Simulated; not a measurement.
# Te16Mo7W: band edges up the ladder

Aim: the gap, band edges and levels at named points of Te16Mo7W.

Computed with an electronic-structure code (DFT PBE+D3(BJ), scalar-relativistic, plane waves, PAW, unless a step's input says otherwise).

That is the level of the relaxation; later steps name their own.

### Step 1. Starting point

Symmetry: Pm, No. 6, monoclinic system. The conventional cell has a = 6.338 Å, b = 6.957 Å, c = 13.895 Å, α = 90.00°, β = 90.00°, γ = 90.00°. Around W (site symmetry m) lie 6 Te at 2.70 to 2.81 Å and 2 Mo at 2.90 Å. Around Mo (site symmetry m) lie 6 Te at 2.70 to 2.81 Å and 2 Mo at 2.90 Å. Around Mo (site symmetry 1) lie 6 Te at 2.70 to 2.81 Å and 2 Mo at 2.90 Å. Mo (site symmetry m) is surrounded by 6 Te at 2.71 to 2.82 Å and 2 Mo at 2.90 Å. Around Mo (site symmetry 1) lie 6 Te at 2.71 to 2.82 Å and 1 W at 2.90 Å and 1 Mo at 2.90 Å. Te (site symmetry m) is surrounded by 1 W at 2.71 Å and 2 Mo at 2.71 Å. Around Te (site symmetry m) lie 3 Mo at 2.71 Å. Only part of the 18 independent sites is listed.

As a file:

```cif
data_structure
_symmetry_space_group_name_H-M 'Pm'
_symmetry_Int_Tables_number 6
_cell_length_a 6.3376
_cell_length_b 6.9569
_cell_length_c 13.8948
_cell_angle_alpha 90.000
_cell_angle_beta 90.000
_cell_angle_gamma 90.000
_cell_volume 612.63
loop_
_atom_site_label
_atom_site_type_symbol
_atom_site_symmetry_multiplicity
_atom_site_Wyckoff_symbol
_atom_site_fract_x
_atom_site_fract_y
_atom_site_fract_z
_atom_site_occupancy
W1 W 1 a 0.39480 0.00000 0.49970 1
Mo1 Mo 1 b 0.39480 0.50000 0.49970 1
Mo2 Mo 2 c 0.60520 0.75000 0.99970 1
Mo3 Mo 1 a 0.96990 0.00000 0.98530 1
Mo4 Mo 1 b 0.96990 0.50000 0.98530 1
Mo5 Mo 2 c 0.03010 0.75000 0.48530 1
Te1 Te 1 a 0.13740 0.00000 0.34430 1
Te2 Te 1 b 0.13740 0.50000 0.34430 1
Te3 Te 2 c 0.86260 0.75000 0.84430 1
Te4 Te 1 a 0.35950 0.00000 0.88750 1
Te5 Te 1 b 0.35950 0.50000 0.88750 1
Te6 Te 2 c 0.64050 0.75000 0.38750 1
Te7 Te 1 a 0.71000 0.00000 0.14070 1
Te8 Te 1 b 0.71000 0.50000 0.14070 1
Te9 Te 2 c 0.29000 0.75000 0.64070 1
Te10 Te 1 a 0.78400 0.00000 0.59730 1
Te11 Te 1 b 0.78400 0.50000 0.59730 1
Te12 Te 2 c 0.21600 0.75000 0.09730 1
```

### Step 2. Quick check of gap, pressure and forces

Input file input.yaml:

```yaml
crystal:
  lattice:
    - [6.95690114, 0.0, 0.0]
    - [0.0, 6.3376429, 0.0]
    - [0.0, 0.0, 13.89479436]
  atoms:
    - { symbol: W, position: [0.0, 0.6052, 0.5003] }
    - { symbol: Mo, position: [0.5, 0.6052, 0.5003] }
    - { symbol: Mo, position: [0.25, 0.3948, 0.0003] }
    - { symbol: Mo, position: [0.75, 0.3948, 0.0003] }
    - { symbol: Mo, position: [0.0, 0.0301, 0.0147] }
    - { symbol: Mo, position: [0.5, 0.0301, 0.0147] }
    - { symbol: Mo, position: [0.25, 0.9699, 0.5147] }
    - { symbol: Mo, position: [0.75, 0.9699, 0.5147] }
    - { symbol: Te, position: [0.0, 0.8626, 0.6557] }
    - { symbol: Te, position: [0.5, 0.8626, 0.6557] }
    - { symbol: Te, position: [0.25, 0.1374, 0.1557] }
    - { symbol: Te, position: [0.75, 0.1374, 0.1557] }
    - { symbol: Te, position: [0.0, 0.6405, 0.1125] }
    - { symbol: Te, position: [0.5, 0.6405, 0.1125] }
    - { symbol: Te, position: [0.25, 0.3595, 0.6125] }
    - { symbol: Te, position: [0.75, 0.3595, 0.6125] }
    - { symbol: Te, position: [0.0, 0.29, 0.8593] }
    - { symbol: Te, position: [0.5, 0.29, 0.8593] }
    - { symbol: Te, position: [0.25, 0.71, 0.3593] }
    - { symbol: Te, position: [0.75, 0.71, 0.3593] }
    - { symbol: Te, position: [0.0, 0.216, 0.4027] }
    - { symbol: Te, position: [0.5, 0.216, 0.4027] }
    - { symbol: Te, position: [0.25, 0.784, 0.9027] }
    - { symbol: Te, position: [0.75, 0.784, 0.9027] }
basis:
  ecutwfc: 420
kpoints:
  mp_grid: { grid: [4, 4, 2] }
hamiltonian:
  xc: pbe
  dispersion: d3bj
scf:
  occupations: { method: gaussian, width: 0.1 }
output:
  forces: true
  stress: true
  eigenvalues: true
```

Command:

```sh
> dft run input.yaml --threads 8 --pin off --max-ram 22528MiB --backend cpu --events-out ev --progress --plain --runs-dir out
```

Output (excerpt; [...] marks lines left out):

```text
[...]
SCF converged after 8 iterations
Free energy (F): -156774.200363 eV
[...]
E sigma→0 (E₀):  -156774.179364 eV
Entropy (-TS):   -0.041997 eV (-1.750 meV/atom)
Fermi energy:    12.397182 eV
[...]
--- Forces (eV/Å), atoms counted from 1 ---
  atom   1  W      0.00000000     0.23722974     0.08061393
  atom   2  Mo     0.00000000     0.11631143     0.08864864
  atom   3  Mo    -0.00145270    -0.12365768     0.07216431
  atom   4  Mo     0.00145270    -0.12365768     0.07216431
  atom   5  Mo     0.00000000     0.11782449    -0.04459628
  atom   6  Mo     0.00000000     0.12201449    -0.04228522
  atom   7  Mo    -0.02634927    -0.17272874    -0.01258850
  atom   8  Mo     0.02634927    -0.17272874    -0.01258850
[...]
--- Stress (GPa, compression-positive) ---
       -1.596901      -0.000000       0.000000
       -0.000000      -1.342990       0.021256
        0.000000       0.021256      -1.497092
  P = ⅓ Tr σ = -1.4790 GPa (-14.790 kbar)
--- Band table (eV; the first three rows and the last of 18) ---
[...]
```

Run time: 30 s. Hardware: 8 threads of Intel Xeon Platinum 8259CL at 2.50GHz (Skylake/Cascade Lake), shared host; peak memory 5.3 GiB.

The probe gives pressure -1.5 GPa, largest force 0.25 eV/Å, gap on this mesh none (metal). The gap decides the next run's mesh: 6×6×4 points.

### Step 3. The relaxation

Changes to input.yaml since step 2:

```diff
@@ -33,3 +33,3 @@
 kpoints:
-  mp_grid: { grid: [4, 4, 2] }
+  mp_grid: { grid: [6, 6, 4] }
 hamiltonian:
@@ -43 +43,6 @@
   eigenvalues: true
+relax:
+  adjacent_minimum: "off"
+  f_tol: 0.005
+  max_steps: 80
+  cell: { stress_tol: 0.05 }
```

Command:

```sh
> dft run input.yaml --threads 8 --pin off --max-ram 22528MiB --backend cpu --events-out ev --progress --plain --runs-dir out
```

Output:

```text
Warning: RAYON_NUM_THREADS=8 ignored (pool sized by the plan → 8); use --threads N
Engine: dft, x86_64-unknown-linux-gnu
Pseudopotentials: kind: paw
Pseudopotential: W, paw, valence charge 14, recommended cutoff 420 eV (normal), W.paw
Pseudopotential: Mo, paw, valence charge 14, recommended cutoff 420 eV (normal), Mo.paw
Pseudopotential: Te, paw, valence charge 16, recommended cutoff 420 eV (normal), Te.paw
Functional definition: PBE
  parameter kappa = 0.804
  parameter beta = 0.06672455060314922
  exchange = pbe_x(kappa = kappa, mu = beta*pi^2/3)
  correlation = pbe_c(beta = beta)
Crystal: 24 atoms, lattice volume = 612.626 Å³
Basis set: ecut = 420 eV, 11989 PW (Γ), exchange–correlation on 96×90×192 points (8 copies of the dense FFT grid, shifted against one another)
Bands: 221, of which v1, the nominal top of the filled ones, is band 184 counted from 1 (183 counted from 0)
Symmetry: 2 space group operations
Space group: Pm (ITA 6), of the structure as read, at distance tolerance 8.5e-5 Å
k-points: 56 of 144 (time reversal used)
Non-local potential: W, projectors of the file, l = 0: 3, l = 1: 2, l = 2: 2, l = 3: 1
Non-local potential: Mo, projectors of the file, l = 0: 3, l = 1: 2, l = 2: 2, l = 3: 1
Non-local potential: Te, projectors of the file, l = 0: 2, l = 1: 2, l = 2: 2, l = 3: 2
PAW form: soft (Blöchl's): semilocal exchange-correlation on the pseudo side does not see the compensation charge
PAW one-centre angular grid: W, 590 points (default); XC on 64 Gauss nodes
PAW one-centre angular grid: Mo, 590 points (default); XC on 64 Gauss nodes
PAW one-centre angular grid: Te, 590 points (default); XC on 64 Gauss nodes
Initial density: superposition of atomic densities (neutral atoms: chi_scale 0, normalization atom), corrected by the library's trained network
Initial wavefunctions: pseudopotential atomic-orbital guess
Functional: x = pbe(κ = 0.804, μ = 0.2195149727645171), c = pbe(β = 0.06672455060314922)
SCF iter   1: F=—  HF=-156774.185545 eV  |F-HF|=—  |Δ(HF+E_count)|=         —  Δρ=4.80e-3  dr2=2.13e-1  ethr=1.77e-3  ⟨swp⟩=6.0  Hψ=51786  notcnv=0  defer=60
preconditioner: auto → LDOS  [metal: Δε(μ)=0.013 eV  Ē_g=7.142 eV  σ=0.100 eV  W_gap=0.07  n_scr=166 (ndim 8)  ℏωp=18.0 eV  f_vac=0.030  D(μ)=7.17/eV (n_scr^D=38)  β→1.0]
SCF iter   2: F=—  HF=-156774.242919 eV  |F-HF|=—  |Δ(HF+E_count)|=   5.74e-2  Δρ=4.11e-3  dr2=4.12e-1  ethr=5.78e-5  ⟨swp⟩=2.0  Hψ=17332  notcnv=0  defer=957
SCF iter   3: F=—  HF=-156774.203855 eV  |F-HF|=—  |Δ(HF+E_count)|=   3.91e-2  Δρ=1.14e-3  dr2=2.67e-2  ethr=5.78e-5  ⟨swp⟩=2.0  Hψ=14130  notcnv=0  defer=957
SCF iter   4: F=—  HF=-156774.201012 eV  |F-HF|=—  |Δ(HF+E_count)|=   2.84e-3  Δρ=1.96e-4  dr2=6.25e-4  ethr=7.24e-6  ⟨swp⟩=2.0  Hψ=13869  notcnv=0  defer=957
SCF iter   5: F=—  HF=-156774.200917 eV  |F-HF|=—  |Δ(HF+E_count)|=   9.47e-5  Δρ=6.17e-5  dr2=6.28e-5  ethr=1.70e-7  ⟨swp⟩=2.0  Hψ=14945  notcnv=0  defer=957
SCF iter   6: F=—  HF=-156774.201039 eV  |F-HF|=—  |Δ(HF+E_count)|=   1.22e-4  Δρ=1.26e-5  dr2=1.71e-6  ethr=1.71e-8  ⟨swp⟩=2.0  Hψ=13678  notcnv=0  defer=158
SCF iter   7: F=—  HF=-156774.201040 eV  |F-HF|=—  |Δ(HF+E_count)|=   3.92e-7  Δρ=5.74e-6  dr2=3.92e-7  ethr=4.64e-10  ⟨swp⟩=2.0  Hψ=15640  notcnv=0  defer=158
SCF iter   8: F=-156774.201040 eV  HF=-156774.201040 eV  |F-HF|=2.21e-9  |Δ(HF+E_count)|=   3.49e-8  Δρ=1.38e-6  dr2=1.20e-8  ethr=2.72e-11  ⟨swp⟩=10.9  Hψ=57812  notcnv=0
SCF 1 converged in 8 iterations: F = -156774.201040 eV  dr2 = 1.20e-8
relax step   1: F+E_penalty+E_count = -156774.20103983 eV  Δ(F+E_penalty+E_count) = +0.000e0 eV  max|allowed force component| = 2.722e-1 eV/Å  Δτ_max = 0.0000 Å  P = -1.469 GPa  Ω = 612.626 Å³  (8 SCF iters, dr2 threshold 1.00e-7 eV, accepted)
[... from here on, the SCF cycles and remarks between the steps are left out ...]
relax step   2: F+E_penalty+E_count = -156773.75349170 eV  Δ(F+E_penalty+E_count) = +4.475e-1 eV  max|allowed force component| = 9.954e-1 eV/Å  Δτ_max = 0.1885 Å  P = +4.256 GPa  Ω = 552.200 Å³  energy of the carried Pulay correction = +1.247e-2 eV  (8 SCF iters, dr2 threshold 2.40e-6 eV, rejected (line search))
relax step   3: F+E_penalty+E_count = -156774.33882927 eV  Δ(F+E_penalty+E_count) = -1.378e-1 eV  max|allowed force component| = 7.873e-2 eV/Å  Δτ_max = 0.0649 Å  P = -0.395 GPa  Ω = 594.391 Å³  energy of the carried Pulay correction = +3.631e-3 eV  (11 SCF iters, accepted)
relax step   4: F+E_penalty+E_count = -156774.36065751 eV  Δ(F+E_penalty+E_count) = -2.183e-2 eV  max|allowed force component| = 2.094e-1 eV/Å  Δτ_max = 0.0800 Å  P = -0.002 GPa  Ω = 584.173 Å³  energy of the carried Pulay correction = +5.714e-3 eV  (6 SCF iters, dr2 threshold 1.73e-6 eV, accepted)
relax step   5: F+E_penalty+E_count = -156774.37565185 eV  Δ(F+E_penalty+E_count) = -1.499e-2 eV  max|allowed force component| = 6.063e-2 eV/Å  Δτ_max = 0.0397 Å  P = -0.076 GPa  Ω = 585.552 Å³  energy of the carried Pulay correction = +5.431e-3 eV  (6 SCF iters, dr2 threshold 2.40e-6 eV, accepted)
relax step   6: F+E_penalty+E_count = -156774.37712974 eV  Δ(F+E_penalty+E_count) = -1.478e-3 eV  max|allowed force component| = 6.264e-2 eV/Å  Δτ_max = 0.0128 Å  P = +0.048 GPa  Ω = 584.914 Å³  energy of the carried Pulay correction = +5.562e-3 eV  (6 SCF iters, dr2 threshold 2.30e-7 eV, accepted)
relax step   7: F+E_penalty+E_count = -156774.37752686 eV  Δ(F+E_penalty+E_count) = -3.971e-4 eV  max|allowed force component| = 1.730e-2 eV/Å  Δτ_max = 0.0041 Å  P = -0.003 GPa  Ω = 584.952 Å³  energy of the carried Pulay correction = +5.554e-3 eV  (5 SCF iters, dr2 threshold 2.45e-7 eV, accepted)
relax step   8: F+E_penalty+E_count = -156774.37755005 eV  Δ(F+E_penalty+E_count) = -2.319e-5 eV  max|allowed force component| = 1.809e-3 eV/Å  Δτ_max = 0.0020 Å  P = +0.000 GPa  Ω = 584.946 Å³  energy of the carried Pulay correction = +5.556e-3 eV  (5 SCF iters, dr2 threshold 1.87e-8 eV, accepted)
relax step   9: F+E_penalty+E_count = -156774.37206904 eV  Δ(F+E_penalty+E_count) = +5.481e-3 eV  max|allowed force component| = 1.775e-3 eV/Å  Δτ_max = 0.0000 Å  P = +0.000 GPa  Ω = 584.946 Å³  stress off target by 4.78e-3 GPa  SCF on the basis re-selected at this cell (its energy is not comparable with the rows above)  (7 SCF iters)
basis re-selected at this cell: Δ(F+E_penalty+E_count) = +5.481e-3 eV, ΔP = +0.000 GPa vs the last step (what re-selecting the basis moved, of the pressure what is left beyond the Pulay correction that the steps carried, after the strain that the cell walked since its last selection, with what the two solves' SCF thresholds leave and, on support functions, any second-order correction that the steps lacked; it is no measure of the basis error at this ecutwfc). The dense FFT grid was sized anew with the basis: this SCF ran on 48×45×90 points, the steps before it on 48×45×96, so part of this shift can come from that change (see relax.cell in the input reference). This SCF's stress stands 4.78e-3 GPa from its target on what of the cell is left free (relax.cell.stress_tol is 5.00e-2 GPa) and its largest allowed force component is 1.77e-3 eV/Å (relax.f_tol is 5.00e-3 eV/Å): within both
SCF converged after 7 iterations
Free energy (F): -156774.372069 eV
Harris-Foulkes:  -156774.372069 eV  (|F-HF|=2.91e-11)
Internal energy: -156774.334065 eV  (E = F + TS)
E sigma→0 (E₀):  -156774.353067 eV
Entropy (-TS):   -0.038004 eV (-1.583 meV/atom)
Fermi energy:    13.330175 eV
--- Per-component energies (eV) ---
  E_band       = -4452.542611
  E_kinetic    = 6450.486497
  E_local      = -27931.627133  (includes V_loc(G=0)·N_el)
  E_nonlocal   = -3954.718827
  E_hartree    = 15863.168299
  E_xc         = -3549.617472
  E_vxc        = -3521.796585  (∫ρ·V_xc dr)
  E_paw        = -105575.881027  (= ΣΔE_a)
  E_vpaw       = -7221.220445  (= ΣTr[D̂ρ^β])
  E_aug_tail   = -0.002560  (compensation charges beyond the density's cutoff)
  E_ewald      = -38062.958852
  E_disp       = -13.182990  (pairwise vdW)
  E_smearing   = -0.038004  (= −TS)
  E_closure    = 0.000000  (closes the sum)
  Σ components = -156774.372069   (vs F -156774.372069, Δ=0.00e0)
--- Forces (eV/Å), atoms counted from 1 ---
  atom   1  W     -0.00000000     0.00147778     0.00177486
  atom   2  Mo    -0.00000000     0.00073680    -0.00020788
  atom   3  Mo    -0.00005070     0.00021423    -0.00004450
  atom   4  Mo     0.00005070     0.00021423    -0.00004450
  atom   5  Mo    -0.00000000    -0.00073228     0.00066057
  atom   6  Mo    -0.00000000     0.00009463     0.00008605
  atom   7  Mo     0.00142965    -0.00074174    -0.00086447
  atom   8  Mo    -0.00142965    -0.00074174    -0.00086447
  atom   9  Te     0.00000000     0.00082378    -0.00063537
  atom  10  Te     0.00000000    -0.00150974     0.00042420
  atom  11  Te     0.00016258    -0.00012854     0.00013310
  atom  12  Te    -0.00016258    -0.00012854     0.00013310
  atom  13  Te    -0.00000000    -0.00031645    -0.00019088
  atom  14  Te    -0.00000000     0.00043791     0.00021908
  atom  15  Te     0.00089193    -0.00044940     0.00058784
  atom  16  Te    -0.00089193    -0.00044940     0.00058784
  atom  17  Te     0.00000000     0.00035863    -0.00029308
  atom  18  Te     0.00000000     0.00043287     0.00030723
  atom  19  Te     0.00057733     0.00062234    -0.00002307
  atom  20  Te    -0.00057733     0.00062234    -0.00002307
  atom  21  Te    -0.00000000    -0.00058513    -0.00067585
  atom  22  Te    -0.00000000     0.00028547    -0.00009802
  atom  23  Te     0.00040488    -0.00026906    -0.00047414
  atom  24  Te    -0.00040488    -0.00026906    -0.00047414
  max |Σ_I F_I| component: 3.98e-7 eV/Å
--- Stress (GPa, compression-positive) ---
       -0.000340       0.000000       0.000000
        0.000000       0.004546      -0.001341
        0.000000      -0.001341      -0.002786
  P = ⅓ Tr σ = 0.0005 GPa (0.005 kbar)
--- Band table (eV; the first three rows and the last of 56) ---
  k-point 0: bands = ["-60.8707", "-47.8197", "-47.8108", "-47.7846", "-47.7804", "-47.7746", "-47.7646", "-47.7566", "-25.2249", "-25.2214", "-25.0731", "-23.8501", "-23.8402", "-23.8360", "-23.8350", "-23.8341", "-23.8296", "-23.8284", "-23.8225", "-23.8219", "-23.8180", "-23.8169", "-23.8157", "-23.8139", "-23.8113", "-23.8093", "-23.8057", "-23.8054", "-23.8035", "-23.8028", "-23.7958", "-23.7953", "-23.7940", "-23.7886", "-23.7868", "-23.7862", "-23.7853", "-23.7832", "-23.7809", "-23.7795", "-23.7755", "-23.7742", "-23.7694", "-23.7690", "-23.7673", "-23.7650", "-23.7621", "-23.7605", "-23.7603", "-23.7548", "-23.7545", "-23.7509", "-23.7498", "-23.7494", "-23.7474", "-23.7467", "-23.7466", "-23.7450", "-23.7413", "-23.7407", "-23.7389", "-23.7358", "-23.7311", "-23.7297", "-23.7291", "-23.7239", "-23.7239", "-23.7198", "-23.7190", "-23.7152", "-23.7139", "-23.7135", "-23.7134", "-23.7012", "-23.7012", "-23.6800", "-23.6779", "-23.6773", "-23.6741", "-23.6723", "-23.6723", "-23.6700", "-23.6691", "-23.6676", "-23.6646", "-23.6624", "-23.6621", "-23.6593", "-23.6582", "-23.6576", "-23.6528", "-22.1036", "-22.0951", "-22.0900", "-22.0794", "-22.0448", "-21.9790", "-21.9639", "-21.9615", "-21.9307", "-21.9016", "-21.8895", "-21.8848", "-21.8527", "-21.8065", "-21.8048", "-21.7966", "-21.7253", "-21.7142", "-21.7134", "-21.6800", "-21.6478", "-0.1765", "0.3010", "0.7400", "1.5079", "1.7423", "1.9757", "1.9976", "2.0009", "2.0499", "2.3071", "2.3202", "2.3529", "2.3554", "2.3568", "2.4315", "2.4401", "6.9863", "7.2381", "7.5436", "7.8358", "7.9114", "7.9173", "7.9465", "7.9614", "8.1978", "8.2306", "8.3772", "8.3917", "8.4921", "8.7749", "8.9010", "9.0424", "9.0865", "9.1629", "9.2582", "9.2736", "9.4858", "10.0921", "10.0971", "10.3001", "10.3024", "10.4724", "10.4786", "10.5628", "10.5922", "10.6670", "10.6723", "10.6938", "10.7040", "10.7210", "11.0388", "11.1366", "11.1965", "11.1977", "11.3154", "11.4356", "11.4973", "11.5028", "11.6073", "11.6141", "11.8008", "11.8267", "11.8464", "11.9868", "12.2571", "12.4200", "12.6145", "12.8164", "12.8704", "13.0421", "13.3472", "13.6087", "13.7614", "13.9992", "14.1150", "14.2418", "14.2421", "14.2899", "14.3194", "14.4033", "14.4652", "14.4893", "14.6091", "14.6583", "14.7295", "15.0207", "15.0454", "15.0872", "15.2134", "15.2366", "15.5140", "15.6966", "15.7040", "16.0252", "16.0666", "16.2371", "16.2706", "16.5597", "16.6334", "16.6706", "16.6758", "16.8102", "16.8906", "17.0721", "17.6919", "17.7669", "18.2015", "18.3192", "18.3526"]
[... 3 lines left out ...]
--- Relaxed structure (8 steps of the walk, 7 accepted, 1 SCFs on fresh bases) ---
  F+E_penalty+E_count = -156774.37206904 eV   max|allowed force component| = 1.775e-3 eV/Å   (the final SCF, on the basis selected at the relaxed cell)
  cell:  # Å, volume = 584.9455 Å³
    - [6.944141898897911, -3.944227675114827e-18, -8.415462874904437e-19]
    - [-3.593138096709388e-18, 6.316902285386614, -0.006905254849371868]
    - [-1.680793268984293e-18, -0.015139239879769006, 13.335005853212294]
  atoms:
    - { symbol: W, position: [1.3993035702996936e-19, 0.6065528363557678, 0.5000708115261983] }
    - { symbol: Mo, position: [0.5000000000000001, 0.6046384631110122, 0.5002441935205811] }
    - { symbol: Mo, position: [0.24968523079243457, 0.3951060377500348, 1.4557632541123405e-5] }
    - { symbol: Mo, position: [0.7503147692075656, 0.3951060377500348, 1.4557632541123405e-5] }
    - { symbol: Mo, position: [4.040235039837997e-19, 0.034064005282645964, 0.014833596172374392] }
    - { symbol: Mo, position: [0.5000000000000001, 0.03411142880466605, 0.014923508414855135] }
    - { symbol: Mo, position: [0.24846940065026069, 0.9653388124101561, 0.5154023245762024] }
    - { symbol: Mo, position: [0.7515305993497395, 0.9653388124101561, 0.5154023245762024] }
    - { symbol: Te, position: [-2.1385761843142209e-19, 0.860454827494563, 0.6637455829792381] }
    - { symbol: Te, position: [0.5000000000000001, 0.8609117082885751, 0.6622723205259012] }
    - { symbol: Te, position: [0.24999113611315632, 0.1406138972509372, 0.16219658788722657] }
    - { symbol: Te, position: [0.7500088638868438, 0.1406138972509372, 0.16219658788722657] }
    - { symbol: Te, position: [3.289452957841378e-19, 0.6437216843000764, 0.11393785874999647] }
    - { symbol: Te, position: [0.5000000000000001, 0.6433897526616068, 0.11369017665498866] }
    - { symbol: Te, position: [0.2499014635367593, 0.3578267505424281, 0.6142733758591512] }
    - { symbol: Te, position: [0.7500985364632408, 0.3578267505424281, 0.6142733758591512] }
    - { symbol: Te, position: [2.8403971167831314e-19, 0.29277768918996877, 0.8527922452373188] }
    - { symbol: Te, position: [0.5000000000000001, 0.2925239183674906, 0.8529858955778317] }
    - { symbol: Te, position: [0.25076376507699877, 0.7057775284260027, 0.3525267997704593] }
    - { symbol: Te, position: [0.7492362349230014, 0.7057775284260027, 0.3525267997704593] }
    - { symbol: Te, position: [-1.7639080939913183e-19, 0.21422527318261989, 0.40037076385382186] }
    - { symbol: Te, position: [0.5000000000000001, 0.21260722658016787, 0.4009773736721588] }
    - { symbol: Te, position: [0.250075599455183, 0.7853475668108615, 0.9005641908317881] }
    - { symbol: Te, position: [0.7499244005448172, 0.7853475668108615, 0.9005641908317881] }
```

It took 21 min on 8 threads of Intel Xeon Platinum 8259CL at 2.50GHz (Skylake/Cascade Lake), shared host; peak memory 8.4 GiB.

Relaxation path:

```
step  E - E(step 1) (eV/cell)  largest force component (eV/Å)  pressure (GPa)  volume (Å³)
   1                   0.0000                          0.2722           -1.47       612.63
   2                   0.4475                          0.9954            4.26       552.20
   3                  -0.1378                          0.0787           -0.39       594.39
   4                  -0.1596                          0.2094            0.00       584.17
   5                  -0.1746                          0.0606           -0.08       585.55
   6                  -0.1761                          0.0626            0.05       584.91
   7                  -0.1765                          0.0173            0.00       584.95
   8                  -0.1765                          0.0018            0.00       584.95
   9                  -0.1710                          0.0018            0.00       584.95
```

Step 1 is the start. Step 9 repeats the geometry before it on a plane-wave basis chosen anew for that cell, so its energy need not be comparable with the rows above. Step 2 was tried and not accepted.

|  | before | after | change |
| --- | --- | --- | --- |
| a (Å) | 6.957 | 6.944 | -0.2 % |
| b (Å) | 6.338 | 6.317 | -0.3 % |
| c (Å) | 13.895 | 13.335 | -4.0 % |
| α (°) | 90.00 | 90.13 | +0.1 % |
| volume (Å³/atom) | 25.53 | 24.37 | -4.5 % |
| shortest distance (Å) | 2.703 | 2.697 | -0.2 % |
| space group (0.01 Å) | Pm | Pm | same |

The run keeps the 2 symmetry operations of the start, so it could not have lowered the symmetry.

(Part 1 of 2 ends here.)
